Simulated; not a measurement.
**Alloy of PbSe and PbTe (4 of 32 Se sites exchanged), 64 atoms**

Aim: relax the alloy cell and compare the gap by PBEsol.

Method: density functional theory, PAW datasets, plane waves.

### 1 The starting cell

64 atoms (4 Te, 28 Se, 32 Pb); a = 12.282 Å, b = 12.282 Å, c = 12.282 Å, α = 90.00°, β = 90.00°, γ = 90.00°. All atoms were shaken off their sites by about 0.02 Å along each axis.

Steps to follow: (2) PBEsol cell relaxation at the single k point (¼, ¼, ¼), on 1 × NVIDIA H100 80GB HBM3 with 4 threads of AMD EPYC 7R13.

### 2 Relaxing cell and atoms with PBEsol

in.yaml

```yaml
crystal:
  lattice:
    - [12.281600, 0.000000, 0.000000]
    - [0.000000, 12.281600, 0.000000]
    - [0.000000, 0.000000, 12.281600]
  atoms:
    - { symbol: Te, position: [0.250839, 0.999609, 0.997963] }
    - { symbol: Te, position: [0.749910, 0.999253, 0.500145] }
    - { symbol: Te, position: [0.998831, 0.249497, 0.499814] }
    - { symbol: Te, position: [0.250310, 0.249951, 0.748596] }
    - { symbol: Se, position: [0.248477, 0.997615, 0.496790] }
    - { symbol: Se, position: [0.249362, 0.500165, 0.998991] }
    - { symbol: Se, position: [0.247468, 0.500905, 0.501572] }
    - { symbol: Se, position: [0.751821, 0.001390, 0.000376] }
    - { symbol: Se, position: [0.750338, 0.500756, 0.998822] }
    - { symbol: Se, position: [0.749677, 0.498063, 0.498502] }
    - { symbol: Se, position: [0.998498, 0.252291, 0.998531] }
    - { symbol: Se, position: [0.002010, 0.751037, 0.999761] }
    - { symbol: Se, position: [0.998239, 0.748202, 0.502427] }
    - { symbol: Se, position: [0.497848, 0.250607, 0.999178] }
    - { symbol: Se, position: [0.498981, 0.249852, 0.499515] }
    - { symbol: Se, position: [0.498136, 0.751838, 0.999337] }
    - { symbol: Se, position: [0.501693, 0.749267, 0.499623] }
    - { symbol: Se, position: [0.000043, 0.001140, 0.248770] }
    - { symbol: Se, position: [0.000690, 0.999342, 0.750717] }
    - { symbol: Se, position: [0.998542, 0.501164, 0.250821] }
    - { symbol: Se, position: [0.000321, 0.502813, 0.749412] }
    - { symbol: Se, position: [0.500699, 0.997350, 0.251017] }
    - { symbol: Se, position: [0.499405, 0.000075, 0.752242] }
    - { symbol: Se, position: [0.499288, 0.500025, 0.249705] }
    - { symbol: Se, position: [0.501653, 0.498373, 0.748546] }
    - { symbol: Se, position: [0.250803, 0.251053, 0.250362] }
    - { symbol: Se, position: [0.248735, 0.749213, 0.250061] }
    - { symbol: Se, position: [0.248330, 0.748865, 0.748242] }
    - { symbol: Se, position: [0.752396, 0.253144, 0.248695] }
    - { symbol: Se, position: [0.751754, 0.251708, 0.750799] }
    - { symbol: Se, position: [0.749962, 0.750845, 0.250369] }
    - { symbol: Se, position: [0.747105, 0.749281, 0.749804] }
    - { symbol: Pb, position: [0.999968, 0.998973, 0.001623] }
    - { symbol: Pb, position: [0.998828, 0.002053, 0.499051] }
    - { symbol: Pb, position: [0.000812, 0.499458, 0.997275] }
    - { symbol: Pb, position: [0.998096, 0.499364, 0.501925] }
    - { symbol: Pb, position: [0.501756, 0.000749, 0.997042] }
    - { symbol: Pb, position: [0.500351, 0.001030, 0.501578] }
    - { symbol: Pb, position: [0.497578, 0.500388, 0.001186] }
    - { symbol: Pb, position: [0.499339, 0.499361, 0.502700] }
    - { symbol: Pb, position: [0.248454, 0.249331, 0.000207] }
    - { symbol: Pb, position: [0.249411, 0.248660, 0.499647] }
    - { symbol: Pb, position: [0.251417, 0.750549, 0.001822] }
    - { symbol: Pb, position: [0.251187, 0.749992, 0.499703] }
    - { symbol: Pb, position: [0.747422, 0.251034, 0.000807] }
    - { symbol: Pb, position: [0.753233, 0.247597, 0.501270] }
    - { symbol: Pb, position: [0.750720, 0.747579, 0.002010] }
    - { symbol: Pb, position: [0.746933, 0.750005, 0.501058] }
    - { symbol: Pb, position: [0.249798, 0.001708, 0.249551] }
    - { symbol: Pb, position: [0.250014, 0.999670, 0.747288] }
    - { symbol: Pb, position: [0.249724, 0.498195, 0.250852] }
    - { symbol: Pb, position: [0.249559, 0.499820, 0.750987] }
    - { symbol: Pb, position: [0.751919, 0.002124, 0.249257] }
    - { symbol: Pb, position: [0.748840, 0.999427, 0.752689] }
    - { symbol: Pb, position: [0.747851, 0.499911, 0.249923] }
    - { symbol: Pb, position: [0.753476, 0.500653, 0.751369] }
    - { symbol: Pb, position: [0.001499, 0.251974, 0.247853] }
    - { symbol: Pb, position: [0.000771, 0.248327, 0.750293] }
    - { symbol: Pb, position: [0.999275, 0.750463, 0.249754] }
    - { symbol: Pb, position: [0.002227, 0.748782, 0.752816] }
    - { symbol: Pb, position: [0.500005, 0.249518, 0.250394] }
    - { symbol: Pb, position: [0.500811, 0.249668, 0.751367] }
    - { symbol: Pb, position: [0.502995, 0.749064, 0.248565] }
    - { symbol: Pb, position: [0.502025, 0.751454, 0.749579] }
  symmetry: { detect: false }
kpoints:
  mp_grid: { grid: [1, 1, 1], shift: [0.25, 0.25, 0.25] }
hamiltonian:
  xc: pbesol
scf:
  occupations: { method: fermi_dirac, width: 0.01 }
relax:
  f_tol: 0.03
  max_steps: 80
  escape_saddle: false
  adjacent_minimum: "off"
  cell: { fix: [shape] }
output:
  forces: true
  eigenvalues: true
  populations: true
```

Started as:

```sh
> dft run in.yaml --threads 4 --pin off --max-ram 61750MiB --runs-dir r --events-out ev --progress --plain --backend cuda --devices 0, --max-vram 37GiB
```

The program printed:

```text
Pseudopotentials: kind: paw
Functional definition: PBEsol
  exchange = pbesol_x
  correlation = pbesol_c
Crystal: 64 atoms, lattice volume = 1852.528 Å³
Basis set: ecut = 420 eV, 36257 PW (Γ), exchange–correlation on 180×180×180 points (8 copies of the dense FFT grid, shifted against one another)
Bands: 576, of which v1, the nominal top of the filled ones, is band 480 counted from 1 (479 counted from 0)
Symmetry: 1 space group operations
k-points: 1
Non-local potential: Te, projectors of the file, l = 0: 2, l = 1: 2, l = 2: 2, l = 3: 2
Non-local potential: Se, projectors of the file, l = 0: 2, l = 1: 2, l = 2: 3, l = 3: 1
Non-local potential: Pb, projectors of the file, l = 0: 2, l = 1: 2, l = 2: 2, l = 3: 2
PAW form: soft (Blöchl's): semilocal exchange-correlation on the pseudo side does not see the compensation charge
PAW frozen core: Te, regenerated for the run's functional, and the local potential with it (the file was generated under x = pbe(κ = 0.804, μ = 0.2195149727645171), c = pbe(β = 0.06672455060314922))
PAW frozen core: Se, regenerated for the run's functional, and the local potential with it (the file was generated under x = pbe(κ = 0.804, μ = 0.2195149727645171), c = pbe(β = 0.06672455060314922))
PAW frozen core: Pb, regenerated for the run's functional, and the local potential with it (the file was generated under x = pbe(κ = 0.804, μ = 0.2195149727645171), c = pbe(β = 0.06672455060314922))
PAW one-centre angular grid: Te, 590 points (default); XC on 64 Gauss nodes
PAW one-centre angular grid: Se, 590 points (default); XC on 64 Gauss nodes
PAW one-centre angular grid: Pb, 590 points (default); XC on 64 Gauss nodes
Initial density: superposition of atomic densities (neutral atoms: chi_scale 0, normalization atom), corrected by the library's trained network
Initial wavefunctions: pseudopotential atomic-orbital guess
Functional: x = pbesol(κ = 0.804, μ = 0.12345679012345678), c = pbesol(β = 0.046)
SCF iter   1: F=—  HF=-555674.293213 eV  |F-HF|=—  |Δ(HF+E_count)|=         —  Δρ=2.53e-3  dr2=2.24e-1  ethr=1.77e-3  ⟨swp⟩=6.0  Hψ=2111  notcnv=0  defer=26
preconditioner: auto → Resta (q_TF=auto, 2.445 Å⁻¹)  ε∞=3.3  [insulator: Δε(μ)=1.250 eV  Ē_g=14.389 eV  σ=0.010 eV  W_gap=1.00  n_scr=460 (ndim 8)  ℏωp=21.8 eV  f_vac=0.019  D(μ)=0.00/eV (n_scr^D=0)  ε∞_Penn≈3.3]
SCF iter   2: F=—  HF=-555674.187034 eV  |F-HF|=—  |Δ(HF+E_count)|=   1.06e-1  Δρ=1.10e-3  dr2=2.83e-2  ethr=2.33e-5  ⟨swp⟩=4.0  Hψ=1157  notcnv=0  defer=89
SCF iter   3: F=—  HF=-555674.183159 eV  |F-HF|=—  |Δ(HF+E_count)|=   3.87e-3  Δρ=3.60e-4  dr2=3.22e-3  ethr=2.94e-6  ⟨swp⟩=3.0  Hψ=964  notcnv=0  defer=89
SCF iter   4: F=—  HF=-555674.185824 eV  |F-HF|=—  |Δ(HF+E_count)|=   2.66e-3  Δρ=1.36e-4  dr2=3.91e-4  ethr=3.35e-7  ⟨swp⟩=2.0  Hψ=636  notcnv=0  defer=89
SCF iter   5: F=—  HF=-555674.180655 eV  |F-HF|=—  |Δ(HF+E_count)|=   5.17e-3  Δρ=4.10e-5  dr2=1.44e-4  ethr=4.08e-8  ⟨swp⟩=2.0  Hψ=942  notcnv=0  defer=89
SCF iter   6: F=—  HF=-555674.184390 eV  |F-HF|=—  |Δ(HF+E_count)|=   3.74e-3  Δρ=1.43e-5  dr2=4.50e-6  ethr=1.50e-8  ⟨swp⟩=2.0  Hψ=954  notcnv=0  defer=89
SCF iter   7: F=—  HF=-555674.184392 eV  |F-HF|=—  |Δ(HF+E_count)|=   1.59e-6  Δρ=5.21e-6  dr2=1.17e-6  ethr=4.69e-10  ⟨swp⟩=2.0  Hψ=967  notcnv=0  defer=89
SCF iter   8: F=-555674.184392 eV  HF=-555674.184392 eV  |F-HF|=1.30e-8  |Δ(HF+E_count)|=   4.76e-8  Δρ=1.53e-6  dr2=4.75e-8  ethr=1.04e-11  ⟨swp⟩=11.0  Hψ=3639  notcnv=0
SCF 1 converged in 8 iterations: F = -555674.184392 eV  dr2 = 4.75e-8
relax step   1: F+E_penalty+E_count = -555674.18439169 eV  Δ(F+E_penalty+E_count) = +0.000e0 eV  max|allowed force component| = 7.436e-1 eV/Å  Δτ_max = 0.0000 Å  P = +0.248 GPa  Ω = 1852.528 Å³  fix = [alpha, beta, gamma, b/a, c/a]  reactions: b/a +0.024, c/a -0.045 GPa; alpha +0.027, beta +0.030, gamma +0.018 GPa/rad  (8 SCF iters, dr2 threshold 1.00e-7 eV, accepted)
[... 14 lines left out ...]
relax step   2: F+E_penalty+E_count = -555674.65270196 eV  Δ(F+E_penalty+E_count) = -4.683e-1 eV  max|allowed force component| = 3.509e-1 eV/Å  Δτ_max = 0.2000 Å  P = -0.243 GPa  Ω = 1865.853 Å³  energy of the carried Pulay correction = -1.477e-3 eV  fix = [alpha, beta, gamma, b/a, c/a]  reactions: b/a +0.001, c/a +0.003 GPa; alpha +0.041, beta +0.018, gamma +0.010 GPa/rad  (7 SCF iters, dr2 thres [...]
[... 3 lines left out ...]
relax step   3: F+E_penalty+E_count = -555674.80365367 eV  Δ(F+E_penalty+E_count) = -1.510e-1 eV  max|allowed force component| = 2.765e-2 eV/Å  Δτ_max = 0.0596 Å  P = +0.083 GPa  Ω = 1853.772 Å³  energy of the carried Pulay correction = -1.386e-4 eV  fix = [alpha, beta, gamma, b/a, c/a]  reactions: b/a +0.002, c/a +0.001 GPa; alpha +0.030, beta +0.028, gamma +0.028 GPa/rad  (6 SCF iters, dr2 thres [...]
[... 2 lines left out ...]
relax step   4: F+E_penalty+E_count = -555674.80261698 eV  Δ(F+E_penalty+E_count) = +1.037e-3 eV  max|allowed force component| = 3.177e-2 eV/Å  Δτ_max = 0.0432 Å  P = +0.056 GPa  Ω = 1854.687 Å³  energy of the carried Pulay correction = -2.405e-4 eV  fix = [alpha, beta, gamma, b/a, c/a]  (8 SCF iters, dr2 threshold 1.73e-8 eV, rejected (line search))
[... 13 lines left out ...]
relax step   5: F+E_penalty+E_count = -555674.80538439 eV  Δ(F+E_penalty+E_count) = -1.731e-3 eV  max|allowed force component| = 6.129e-3 eV/Å  Δτ_max = 0.0137 Å  P = -0.019 GPa  Ω = 1857.306 Å³  energy of the carried Pulay correction = -5.317e-4 eV  fix = [alpha, beta, gamma, b/a, c/a]  reactions: b/a +0.002, c/a +0.001 GPa; alpha +0.030, beta +0.028, gamma +0.027 GPa/rad  (9 SCF iters, accepted) [...]
[... 8 lines left out ...]
relax step   6: F+E_penalty+E_count = -555674.80567178 eV  Δ(F+E_penalty+E_count) = -2.874e-4 eV  max|allowed force component| = 6.129e-3 eV/Å  Δτ_max = 0.0000 Å  P = -0.019 GPa  Ω = 1857.306 Å³  fix = [alpha, beta, gamma, b/a, c/a]  reactions: b/a +0.002, c/a +0.001 GPa; alpha +0.030, beta +0.028, gamma +0.027 GPa/rad  stress off target by 1.92e-2 GPa on what of the cell is left free  SCF on the [...]
SCF converged after 5 iterations
Free energy (F): -555674.805672 eV
Harris-Foulkes:  -555674.805672 eV  (|F-HF|=2.33e-10)
Internal energy: -555674.805672 eV  (E = F + TS)
E sigma→0 (E₀):  -555674.805672 eV
Fermi energy:    9.280091 eV
--- Per-component energies (eV) ---
  E_band       = -13201.713969
  E_kinetic    = 13249.105197
  E_local      = -108179.159323  (includes V_loc(G=0)·N_el)
  E_nonlocal   = -6561.996095
  E_hartree    = 50885.135135
  E_xc         = -10413.863221
  E_vxc        = -7430.026451  (∫ρ·V_xc dr)
  E_paw        = -398758.880956  (= ΣΔE_a)
  E_vpaw       = -6049.895729  (= ΣTr[D̂ρ^β])
  E_aug_tail   = -0.017326  (compensation charges beyond the density's cutoff)
  E_ewald      = -95926.852686
  E_core_change = 31.723604  (= ΣΔE_core)
  E_smearing   = -0.000000  (= −TS)
  E_closure    = 0.000000  (closes the sum)
  Σ components = -555674.805672   (vs F -555674.805672, Δ=0.00e0)
--- Forces (eV/Å), atoms counted from 1 ---
  atom   1  Te    -0.00059590    -0.00371614    -0.00279169
  atom   2  Te    -0.00037278    -0.00371629    -0.00335554
  atom   3  Te    -0.00458563    -0.00094969    -0.00004582
  atom   4  Te     0.00350209     0.00383385     0.00044550
  atom   5  Se     0.00121954     0.00284748     0.00290325
  atom   6  Se     0.00019633     0.00391578    -0.00115622
  atom   7  Se     0.00143263    -0.00177372    -0.00103027
  atom   8  Se    -0.00121452     0.00376538     0.00160151
  atom   9  Se    -0.00048081    -0.00470700    -0.00168931
  atom  10  Se    -0.00131288     0.00612867    -0.00013098
  atom  11  Se    -0.00216915     0.00007031     0.00160321
  atom  12  Se    -0.00019726    -0.00260808    -0.00353392
  atom  13  Se     0.00250726    -0.00130501     0.00366679
  atom  14  Se     0.00148394     0.00278909     0.00214899
  atom  15  Se     0.00544108     0.00194147    -0.00395073
  atom  16  Se     0.00144185    -0.00228608     0.00035518
  atom  17  Se    -0.00138350     0.00049282     0.00025103
  atom  18  Se    -0.00234340    -0.00257744     0.00550657
  atom  19  Se    -0.00328960    -0.00451519     0.00415400
  atom  20  Se     0.00001833     0.00187137     0.00029197
  atom  21  Se     0.00062955    -0.00150530    -0.00123390
  atom  22  Se    -0.00164325     0.00031750    -0.00388625
  atom  23  Se     0.00423287     0.00097193    -0.00167485
  atom  24  Se    -0.00016466     0.00102670     0.00034341
  atom  25  Se    -0.00154745     0.00005808    -0.00058793
  atom  26  Se     0.00094553     0.00092358    -0.00054945
  atom  27  Se    -0.00057434     0.00176680     0.00131306
  atom  28  Se    -0.00083717    -0.00362210    -0.00151361
  atom  29  Se    -0.00262928    -0.00096852     0.00129031
  atom  30  Se    -0.00330321     0.00075219     0.00061817
  atom  31  Se     0.00047431     0.00230036     0.00012528
  atom  32  Se     0.00314095    -0.00077735     0.00207855
  atom  33  Pb    -0.00085734     0.00067230     0.00163232
  atom  34  Pb     0.00109937    -0.00244630    -0.00385384
  atom  35  Pb    -0.00083087     0.00067118    -0.00036498
  atom  36  Pb     0.00069546    -0.00172882     0.00047727
  atom  37  Pb     0.00090995    -0.00278509    -0.00144083
  atom  38  Pb     0.00439929    -0.00211787     0.00173795
  atom  39  Pb     0.00096731     0.00115882     0.00073527
  atom  40  Pb    -0.00244945     0.00132811    -0.00153053
  atom  41  Pb     0.00156498    -0.00003829    -0.00189318
  atom  42  Pb    -0.00182058     0.00161332     0.00230394
  atom  43  Pb     0.00221114     0.00301579     0.00083670
  atom  44  Pb     0.00241139    -0.00302403    -0.00210060
  atom  45  Pb     0.00032011     0.00108643     0.00347146
  atom  46  Pb     0.00266481     0.00091569    -0.00101548
  atom  47  Pb    -0.00124805     0.00195287     0.00022636
  atom  48  Pb     0.00185864     0.00437127    -0.00029142
  atom  49  Pb     0.00100204    -0.00385529    -0.00224564
  atom  50  Pb     0.00186085    -0.00200200     0.00117387
  atom  51  Pb     0.00118908     0.00252506     0.00208102
  atom  52  Pb    -0.00252857    -0.00290797    -0.00268958
  atom  53  Pb     0.00361344    -0.00063299    -0.00147278
  atom  54  Pb    -0.00325070    -0.00226791     0.00157411
  atom  55  Pb     0.00018270    -0.00009774    -0.00143042
  atom  56  Pb    -0.00069584     0.00071858     0.00036657
  atom  57  Pb    -0.00153707    -0.00098699     0.00148828
  atom  58  Pb    -0.00302112     0.00236440     0.00195000
  atom  59  Pb    -0.00064513     0.00182258    -0.00015800
  atom  60  Pb    -0.00327174     0.00057614     0.00028773
  atom  61  Pb     0.00203502    -0.00089532    -0.00202679
  atom  62  Pb    -0.00476683    -0.00233867     0.00044018
  atom  63  Pb     0.00062257     0.00037976    -0.00058580
  atom  64  Pb    -0.00070649     0.00220743     0.00075060
  max |Σ_I F_I| component: 1.89e-7 eV/Å
--- Stress (GPa, compression-positive) ---
       -0.022028      -0.027093      -0.027907
       -0.027093      -0.017251      -0.030321
       -0.027907      -0.030321      -0.018403
  P = ⅓ Tr σ = -0.0192 GPa (-0.192 kbar)
--- Band table (eV) ---
  k-point 0: bands = [... 468 lower levels ..., "7.9600", "7.9862", "8.0061", "8.0244", "8.0521", "8.2324", "8.2434", "8.2555", "8.4683", "8.5235", "8.5814", "8.6679", "9.8923", "10.0509", "10.0781", "10.1203", "10.1849", "10.2321", "10.2999", "10.5507", "10.5608", "10.5760", "10.5836", "10.5984", ... 84 higher levels ...]
--- Relaxed structure (5 steps of the walk, 4 accepted, 1 SCFs on fresh bases) ---
  F+E_penalty+E_count = -555674.80567178 eV   max|allowed force component| = 6.129e-3 eV/Å   (the final SCF, on the basis selected at the relaxed cell)
  cell:  # Å, volume = 1857.3065 Å³
    - [12.2921502250925, 1.343411022210225e-113, 1.8431193597496772e-144]
    - [1.343411022210225e-113, 12.2921502250925, -7.688707160448027e-144]
    - [1.8431193597496772e-144, -7.688707160448027e-144, 12.2921502250925]
  atoms:
    - { symbol: Te, position: [0.24993055595935015, 1.0001580111159758, 0.9996285074382107] }
    - { symbol: Te, position: [0.7504062719635148, 1.0003640270555272, 0.5000309186613637] }
[... 62 atoms left out ...]
--- Löwdin populations: 64 sites ---
  site symbol       q [e]
     0     Te     16.1133
     1     Te     16.1137
     2     Te     16.1190
     3     Te     16.1186
     4     Se     16.3363
     5     Se     16.3490
     6     Se     16.3538
     7     Se     16.3399
     8     Se     16.3570
     9     Se     16.3478
    10     Se     16.3487
    11     Se     16.3604
    12     Se     16.3509
    13     Se     16.3593
    14     Se     16.3481
    15     Se     16.3615
    16     Se     16.3607
    17     Se     16.3607
    18     Se     16.3601
    19     Se     16.3644
    20     Se     16.3631
    21     Se     16.3639
    22     Se     16.3597
    23     Se     16.3669
    24     Se     16.3652
    25     Se     16.3491
    26     Se     16.3596
    27     Se     16.3519
    28     Se     16.3585
    29     Se     16.3497
    30     Se     16.3623
    31     Se     16.3595
    32     Pb     13.6302
    33     Pb     13.6762
    34     Pb     13.5831
    35     Pb     13.6290
    36     Pb     13.6298
    37     Pb     13.6297
    38     Pb     13.5830
    39     Pb     13.5831
    40     Pb     13.6741
    41     Pb     13.6742
    42     Pb     13.6281
    43     Pb     13.5827
    44     Pb     13.5829
    45     Pb     13.6743
    46     Pb     13.5825
    47     Pb     13.6283
    48     Pb     13.6292
    49     Pb     13.6764
    50     Pb     13.5829
    51     Pb     13.6288
    52     Pb     13.6303
    53     Pb     13.6300
    54     Pb     13.5829
    55     Pb     13.5831
    56     Pb     13.6300
    57     Pb     13.6762
    58     Pb     13.5835
    59     Pb     13.5838
    60     Pb     13.5838
    61     Pb     13.6295
    62     Pb     13.5835
    63     Pb     13.5836
  spilling = 0.001874 (of n_electrons = 960.000000)
```

Wall time 41 s (1 × NVIDIA H100 80GB HBM3 with 4 threads of AMD EPYC 7R13, shared host); peak host memory 1.7 GiB.

Recorded steps of the relaxation (solves on a freshly chosen basis count as rows, and their energies jump a little):

```csv
accepted step,energy change (eV),largest force component (eV/Å),SCF cycles,pressure (GPa)
1,0.000,0.744,8,0.25
2,-0.468,0.351,7,-0.24
3,-0.619,0.028,6,0.08
4,-0.621,0.006,9,-0.02
5,-0.621,0.006,5,-0.02
```

Largest shifts, less the median shift:

```csv
atom,shift (Å),dx,dy,dz
Pb46,0.179,-0.127,0.125,-0.019
Pb34,0.153,0.102,-0.112,0.022
Pb58,0.136,-0.103,0.014,0.088
Pb42,0.130,0.093,0.034,-0.084
Pb41,0.126,0.014,0.098,0.078
Pb50,0.093,0.007,-0.080,-0.046
Pb36,0.091,0.025,0.085,-0.020
Pb43,0.086,-0.008,-0.085,-0.006
```

|  | before | after | change |
| --- | --- | --- | --- |
| a (Å) | 12.282 | 12.292 | +0.09 % |
| b (Å) | 12.282 | 12.292 | +0.09 % |
| c (Å) | 12.282 | 12.292 | +0.09 % |
| volume (Å³/atom) | 28.946 | 29.020 | +0.26 % |

Bonds in the relaxed cell, counted within a distance cut:

```csv
pair,count,mean (Å),spread (Å),least,most
Pb–Se,168,3.062,0.030,2.985,3.104
Pb–Te,24,3.155,0.006,3.143,3.164
```

At the single k point (¼, ¼, ¼) the filled levels end at 8.668 eV and the empty ones begin at 9.892 eV, a spacing of 1.22 eV.

### 3 Summary of results

| level | time | top filled to lowest empty (eV) |
| --- | --- | --- |
| PBEsol, relaxation | 41 s (GPU) | 1.22 |

```
     quantity                                                                         value
   relaxation                                              5 recorded steps, 0.62 eV gained
largest shift                                                                 0.18 Å (Pb46)
 relaxed cell  a = 12.292 Å, b = 12.292 Å, c = 12.292 Å, α = 90.00°, β = 90.00°, γ = 90.00°
   mean bonds                                                    Pb–Se 3.062, Pb–Te 3.155 Å
```

**What this shows.** The relaxation lowers the energy by 0.62 eV; the largest shift is 0.18 Å (Pb46), while the volume changes by +0.3 %. The mean lengths of the listed bonds run from Pb–Se 3.06 Å to Pb–Te 3.15 Å. No spin–orbit coupling is included; with elements this heavy it would shift the edges. With one k point the spacing samples only the states that fold onto it, so it can exceed the gap over the zone.
